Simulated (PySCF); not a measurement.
# CH5FSSn (SMILES FC[S][SnH3]): HF/ccECP-aug-cc-pVDZ (core potential)

What is the vertical singlet–triplet gap of CH5FSSn at HF/ccECP-aug-cc-pVDZ (core potential)? The job is set up through a Python script.

The calculation is run with PySCF 2.14.0.

**1. The molecule**

CH5FSSn: 9 atoms, total charge 0, spin state singlet. As SMILES, `FC[S][SnH3]`. Geometry: relaxed at PBE0-D4/def2-TZVP. This is a higher conformer, about 13 kJ/mol above the lowest found by a separate search.

Bond lengths: F1–C2 1.369 Å, C2–S3 1.820 Å, S3–Sn4 2.401 Å, C2–H5 1.093 Å, C2–H6 1.093 Å, Sn4–H7 1.707 Å, Sn4–H8 1.698 Å, Sn4–H9 1.707 Å. Some angles: F1–C2–S3 108.0°, C2–S3–Sn4 98.1°, F1–C2–H5 108.2°, F1–C2–H6 108.3°, S3–C2–H5 110.7°, S3–C2–H6 110.7°, S3–Sn4–H7 108.9°, S3–Sn4–H8 105.2°, S3–Sn4–H9 108.8°, H5–C2–H6 110.8°.

**2. A single-point energy at HF/ccECP-aug-cc-pVDZ (core potential)**

Input file input.xyz:

```xyz
9

F      1.926100     2.041700    -0.723500
C      0.818200     1.293200    -0.431700
S      1.367100    -0.401900    -0.062000
Sn    -0.781200    -1.350500     0.436100
H      0.158800     1.304400    -1.302700
H      0.323800     1.737400     0.435400
H     -1.784400    -1.198300    -0.936800
H     -0.471500    -2.974500     0.822500
H     -1.468400    -0.497600     1.745600
```

Input file calc.py:

```python
# FC[S][SnH3]
from pyscf import gto

mol = gto.M(
    atom='input.xyz',
    charge=0,
    verbose=4,
    max_memory=1860,
    basis='ccecp-aug-cc-pvdz',
    ecp={'F': 'ccecp', 'C': 'ccecp', 'S': 'ccecp', 'Sn': 'ccecp', 'H': 'ccecp'},
)

myscf = mol.RHF()
myscf.conv_tol = 1e-10
myscf.kernel()
if not myscf.converged:
    myscf = myscf.newton().run(myscf.mo_coeff, myscf.mo_occ)

energy = myscf.e_tot
print('Final energy', energy)
```

On the command line:

```sh
$ OMP_NUM_THREADS=1 python calc.py
```

Standard output:

```text
PySCF version 2.14.0

[INPUT] num. atoms = 9
[INPUT] num. electrons = 26
[INPUT] charge = 0
[INPUT] spin (= nelec alpha-beta = 2S) = 0
[INPUT] symmetry False subgroup None
[INPUT] Mole.unit = angstrom
[INPUT] Symbol           X                Y                Z      unit          X                Y                Z       unit  Magmom
[INPUT]  1 F      1.926100000000   2.041700000000  -0.723500000000 AA    3.639801488525   3.858253828524  -1.367216851123 Bohr   0.0
[INPUT]  2 C      0.818200000000   1.293200000000  -0.431700000000 AA    1.546173915119   2.443793824288  -0.815794767975 Bohr   0.0
[INPUT]  3 S      1.367100000000  -0.401900000000  -0.062000000000 AA    2.583444584893  -0.759480929463  -0.117163019723 Bohr   0.0
[INPUT]  4 Sn    -0.781200000000  -1.350500000000   0.436100000000 AA   -1.476254048510  -2.552075131225   0.824109562923 Bohr   0.0
[INPUT]  5 H      0.158800000000   1.304400000000  -1.302700000000 AA    0.300088508581   2.464958756883  -2.461746222471 Bohr   0.0
[INPUT]  6 H      0.323800000000   1.737400000000   0.435400000000 AA    0.611893319134   3.283210168819   0.822786754636 Bohr   0.0
[INPUT]  7 H     -1.784400000000  -1.198300000000  -0.936800000000 AA   -3.372027296674  -2.264458815066  -1.770295433493 Bohr   0.0
[INPUT]  8 H     -0.471500000000  -2.974500000000   0.822500000000 AA   -0.891005867732  -5.620990357519   1.554299737455 Bohr   0.0
[INPUT]  9 H     -1.468400000000  -0.497600000000   1.745600000000 AA   -2.774873841311  -0.940327719584   3.298705923041 Bohr   0.0

nuclear repulsion = 61.1164781033226
number of shells = 57
number of NR pGTOs = 302
number of NR cGTOs = 131
basis = ccecp-aug-cc-pvdz
ecp = {'F': 'ccecp', 'C': 'ccecp', 'S': 'ccecp', 'Sn': 'ccecp', 'H': 'ccecp'}

******** <class 'pyscf.scf.hf.RHF'> ********
method = RHF
initial guess = minao
damping factor = 0
level_shift factor = 0
DIIS = <class 'pyscf.scf.diis.CDIIS'>
diis_start_cycle = 1
diis_space = 8
diis_damp = 0
SCF conv_tol = 1e-10
SCF conv_tol_grad = None
SCF max_cycles = 50
direct_scf = True
direct_scf_tol = 1e-13
Set gradient conv threshold to 1e-05
Initial guess from minao.
init E= -45.1410893412793
  HOMO = -0.279770228099792  LUMO = 0.0164707358253513  gap/eV = 8.06113
cycle= 1 E= -45.5912609949487  delta_E= -0.45  |g|= 0.508  |ddm|= 6.06
  HOMO = -0.353163572165187  LUMO = 0.0155790688901398  gap/eV = 10.03400
cycle= 2 E= -45.6494985762319  delta_E= -0.0582  |g|= 0.288  |ddm|=  1.4
  HOMO = -0.360114007665098  LUMO = 0.0209430837248918  gap/eV = 10.36909
cycle= 3 E= -45.6668192149787  delta_E= -0.0173  |g|= 0.0449  |ddm|= 0.775
  HOMO = -0.362526601115071  LUMO = 0.0224770594420289  gap/eV = 10.47648
cycle= 4 E= -45.6677709765709  delta_E= -0.000952  |g|= 0.0128  |ddm|= 0.27
  HOMO = -0.360990551267185  LUMO = 0.0223305495710668  gap/eV = 10.43070
cycle= 5 E= -45.6678471091763  delta_E= -7.61e-05  |g|= 0.00361  |ddm|= 0.0573
  HOMO = -0.36174752964255  LUMO = 0.0223030272888582  gap/eV = 10.45055
cycle= 6 E= -45.6678568884769  delta_E= -9.78e-06  |g|= 0.00104  |ddm|= 0.0269
  HOMO = -0.361774199789052  LUMO = 0.0223226538042482  gap/eV = 10.45181
cycle= 7 E= -45.6678578052553  delta_E= -9.17e-07  |g|= 0.000333  |ddm|= 0.00573
  HOMO = -0.361775487917027  LUMO = 0.0223192933149214  gap/eV = 10.45175
cycle= 8 E= -45.6678578745289  delta_E= -6.93e-08  |g|= 7.94e-05  |ddm|= 0.00169
  HOMO = -0.361795890212164  LUMO = 0.0223203018602749  gap/eV = 10.45233
cycle= 9 E= -45.6678578794421  delta_E= -4.91e-09  |g|= 1.97e-05  |ddm|= 0.000428
  HOMO = -0.361792141101111  LUMO = 0.0223196396954644  gap/eV = 10.45221
cycle= 10 E= -45.6678578797285  delta_E= -2.86e-10  |g|= 5.57e-06  |ddm|= 8.72e-05
  HOMO = -0.361793943341419  LUMO = 0.0223194939484888  gap/eV = 10.45226
cycle= 11 E= -45.6678578797535  delta_E= -2.5e-11  |g|= 1.57e-06  |ddm|= 3.29e-05
  HOMO = -0.361793499637766  LUMO = 0.0223194835501972  gap/eV = 10.45225
Extra cycle  E= -45.6678578797539  delta_E= -3.84e-13  |g|= 7.62e-07  |ddm|= 6.61e-06
converged SCF energy = -45.6678578797539
Final energy -45.66785787975392
```

Run time: 11 s. Hardware: 1 thread of Arm Neoverse V2, shared host; peak memory 0.4 GiB.

**3. The triplet at the same level**

Input file input.py:

```python
from pyscf import gto, scf

mol = gto.Mole()
mol.atom = [
    ('F', (1.926100, 2.041700, -0.723500)),
    ('C', (0.818200, 1.293200, -0.431700)),
    ('S', (1.367100, -0.401900, -0.062000)),
    ('Sn', (-0.781200, -1.350500, 0.436100)),
    ('H', (0.158800, 1.304400, -1.302700)),
    ('H', (0.323800, 1.737400, 0.435400)),
    ('H', (-1.784400, -1.198300, -0.936800)),
    ('H', (-0.471500, -2.974500, 0.822500)),
    ('H', (-1.468400, -0.497600, 1.745600)),
]
mol.basis = 'ccecp-aug-cc-pvdz'
mol.spin = 2
mol.max_memory = 1860
mol.ecp = {'F': 'ccecp', 'C': 'ccecp', 'S': 'ccecp', 'Sn': 'ccecp', 'H': 'ccecp'}
mol.verbose = 3
mol.build()

mf = scf.UHF(mol)
mf.conv_tol = 1e-10
mf.kernel()
if not mf.converged:
    mf = mf.newton().run(mf.mo_coeff, mf.mo_occ)

e_final = mf.e_tot
print('E = %.10f Eh' % e_final)
```

On the command line:

```sh
$ OMP_NUM_THREADS=1 python input.py
```

Standard output:

```text
WARN: HOMO 0.0164707358253513 >= LUMO -0.279770228099792

WARN: HOMO -0.135116597359975 >= LUMO -0.198796845632794

converged SCF energy = -45.4921146796562  <S^2> = 2.0238604  2S+1 = 3.015865
E = -45.4921146797 Eh
```

Wall time 16 s (1 thread of Arm Neoverse V2, shared host); peak memory 0.39 GiB.

**4. Summary of results**

Level: HF/ccECP-aug-cc-pVDZ (core potential).

| quantity | value |
| --- | --- |
| singlet: total energy | -45.66786 Eh |
| singlet: dipole moment | 3.25 D |
| singlet: HOMO energy | -9.84 eV |
| singlet: LUMO energy | 0.61 eV |
| singlet: HOMO–LUMO gap | 10.45 eV |
| triplet: total energy | -45.49211 Eh |
| triplet: dipole moment | 2.38 D |
| triplet: HOMO energy (highest over α and β) | -3.97 eV |
| triplet: LUMO energy (lowest over α and β) | -1.34 eV |
| triplet: ⟨S²⟩ | 2.024 |
| vertical energy of the triplet above the singlet | 4.782 eV |

In words: At this shape the triplet lies 4.78 eV (461 kJ/mol) above the singlet.
